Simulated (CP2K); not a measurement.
**GFN1-xTB run of CrO3 (SMILES [O]=[Cr](=[O])=[O])**

What is the vertical ionisation energy of CrO3 at GFN1-xTB? 

The calculation is run with CP2K 2026.2.

13 further runs of the same task are left out: 11 that didn't finish, 2 set aside as unsound or not needed.

### Step 1. Starting point

The species is CrO3 (4 atoms), meant as a singlet with charge 0. SMILES: `[O]=[Cr](=[O])=[O]`. The shape is that of a PBE0-D4/def2-TZVP optimisation.

Bond lengths: O1–Cr2 1.563 Å, Cr2–O3 1.563 Å, Cr2–O4 1.563 Å. Angles: O1–Cr2–O3 115.3°, O1–Cr2–O4 115.3°, O3–Cr2–O4 115.3°.

### Step 2. A single-point energy at GFN1-xTB

gas.inp

```
&FORCE_EVAL
  METHOD QS
  &DFT
    CHARGE 0
    MULTIPLICITY 1
    &QS
      METHOD XTB
      EPS_DEFAULT 1.0E-10
      &XTB
        GFN_TYPE 1
        CHECK_ATOMIC_CHARGES F
      &END XTB
    &END QS
    &POISSON
      PERIODIC NONE
      POISSON_SOLVER ANALYTIC
    &END POISSON
    &SCF
      SCF_GUESS ATOMIC
      EPS_SCF 1.0E-06
      MAX_SCF 40
      &OT ON
        MINIMIZER CG
        PRECONDITIONER FULL_SINGLE_INVERSE
      &END OT
      &OUTER_SCF
        EPS_SCF 1.0E-06
        MAX_SCF 10
      &END OUTER_SCF
    &END SCF
    &PRINT
      &MOMENTS
        PERIODIC F
        REFERENCE COM
        MAX_MOMENT 1
      &END MOMENTS
      &MO_CUBES
        NLUMO 3
        NHOMO -1
        WRITE_CUBE F
      &END MO_CUBES
      &HIRSHFELD OFF
      &END HIRSHFELD
    &END PRINT
  &END DFT
  &SUBSYS
    &CELL
      ABC [angstrom] 18.6 17.5 18
      PERIODIC NONE
    &END CELL
    &COORD
      SCALED T
      O    0.43084220   0.45642143   0.55460028
      Cr   0.49532769   0.50093914   0.51962139
      O    0.56915780   0.45837914   0.52177083
      O    0.47829489   0.54357857   0.44539972
    &END COORD
  &END SUBSYS
&END FORCE_EVAL

&GLOBAL
  PROJECT_NAME gas
  RUN_TYPE ENERGY
  PRINT_LEVEL MEDIUM
&END GLOBAL
```

On the command line:

```console
OMP_NUM_THREADS=1 cp2k.psmp -i gas.inp > gas.out 2>&1
```

Standard output, shortened:

```text
CP2K| version string:                                       CP2K version 2026.2
[...]
 GLOBAL| Method name                                                        CP2K
[...]
 GLOBAL| Run type                                                         ENERGY
[...]
                             - Atoms:                                          4
[...]
                             - Spherical basis functions:                     21
[...]
 Number of electrons:                                                         24
[...]
     1 OT CG       0.80E-01    0.0     1.17405109        -8.8688644242 -8.87E+00
[...]
    19 OT CG       0.30E-01    0.0     0.00000043       -15.7721886164 -5.27E-12
  *** SCF run converged in    19 steps ***
[...]
 TB_DIPOLE| Moment [Debye]          0.20861724       1.13452458       0.97406842
 TB_DIPOLE| Derivative [a.u.]       0.00000000       0.00000000       0.00000000
[...]
 ENERGY| Total FORCE_EVAL ( QS ) energy [hartree]            -15.772188616396855
[...]
```

Run time: 0.93 s. Hardware: 1 thread of Arm Neoverse V1, shared host.

### Step 3. The doublet cation

molecule.inp

```
&GLOBAL
    PROJECT_NAME molecule
    RUN_TYPE ENERGY
    PRINT_LEVEL MEDIUM
&END GLOBAL

&FORCE_EVAL
    METHOD QUICKSTEP
    &DFT
        CHARGE 1
        MULTIPLICITY 2
        UKS T
        # Quickstep
        &QS
            METHOD XTB
            EPS_DEFAULT 1.0E-10
            &XTB
                GFN_TYPE 1
                CHECK_ATOMIC_CHARGES F
            &END XTB
        &END QS
        # isolated system
        &POISSON
            PERIODIC NONE
            POISSON_SOLVER ANALYTIC
        &END POISSON
        &SCF
            SCF_GUESS ATOMIC
            EPS_SCF 1.0E-06
            MAX_SCF 40
            &OT
                MINIMIZER CG
                PRECONDITIONER FULL_SINGLE_INVERSE
            &END OT
            &OUTER_SCF
                EPS_SCF 1.0E-06
                MAX_SCF 10
            &END OUTER_SCF
        &END SCF
        &PRINT
            &MOMENTS
                PERIODIC F
                REFERENCE COM
                MAX_MOMENT 1
            &END MOMENTS
            &MO_CUBES
                NLUMO 3
                NHOMO -1
                WRITE_CUBE F
            &END MO_CUBES
            &HIRSHFELD OFF
            &END HIRSHFELD
        &END PRINT
    &END DFT
    &SUBSYS
        # vacuum box
        &CELL
            ABC 18.6 17.5 18
            PERIODIC NONE
        &END CELL
        &COORD
            SCALED T
            O    0.43084220   0.45642143   0.55460028
            Cr   0.49532769   0.50093914   0.51962139
            O    0.56915780   0.45837914   0.52177083
            O    0.47829489   0.54357857   0.44539972
        &END COORD
    &END SUBSYS
&END FORCE_EVAL
```

On the command line:

```console
OMP_NUM_THREADS=1 cp2k.psmp -i molecule.inp > molecule.out 2>&1
```

Standard output, shortened:

```text
CP2K| version string:                                       CP2K version 2026.2
[...]
 GLOBAL| Method name                                                        CP2K
[...]
 GLOBAL| Run type                                                         ENERGY
[...]
                             - Atoms:                                          4
[...]
                             - Spherical basis functions:                     21
[...]
 Number of electrons:                                                         12
[...]
     1 OT CG       0.80E-01    0.0     0.56972256        -8.1359244246 -8.14E+00
[...]
     8 OT CG       0.26E+00    0.0     0.00000098       -14.9903931549 -7.23E-11
  *** SCF run converged in     8 steps ***
[...]
 TB_DIPOLE| Moment [Debye]          0.11502820       0.62550538       0.53702213
 TB_DIPOLE| Derivative [a.u.]       0.00000000       0.00000000       0.00000000
[...]
 ENERGY| Total FORCE_EVAL ( QS ) energy [hartree]            -14.990393154914194
[...]
```

Wall time 2 s (1 thread of Arm Neoverse V1, shared host).

### Step 4. Summary of results

Level: GFN1-xTB.

| quantity | value |
| --- | --- |
| singlet CrO3: total energy | -15.77219 Eh |
| singlet CrO3: dipole moment (from atomic charges alone) | 1.51 D |
| singlet CrO3: HOMO energy | -16.89 eV |
| singlet CrO3: dispersion energy | -2.37 kJ/mol |
| doublet cation: total energy | -14.99039 Eh |
| doublet cation: HOMO energy (highest over α and β) | -25.66 eV |
| doublet cation: dispersion energy | -2.37 kJ/mol |
| vertical ionisation energy (to the doublet cation) | 21.274 eV |

In words: The vertical ionisation energy comes to 21.27 eV (2053 kJ/mol). xTB total energies overstate such differences by several eV unless an empirical shift is taken off; none is applied here. The dipole (singlet CrO3) comes from point charges on the atoms alone, without atomic dipoles, so it is partial.
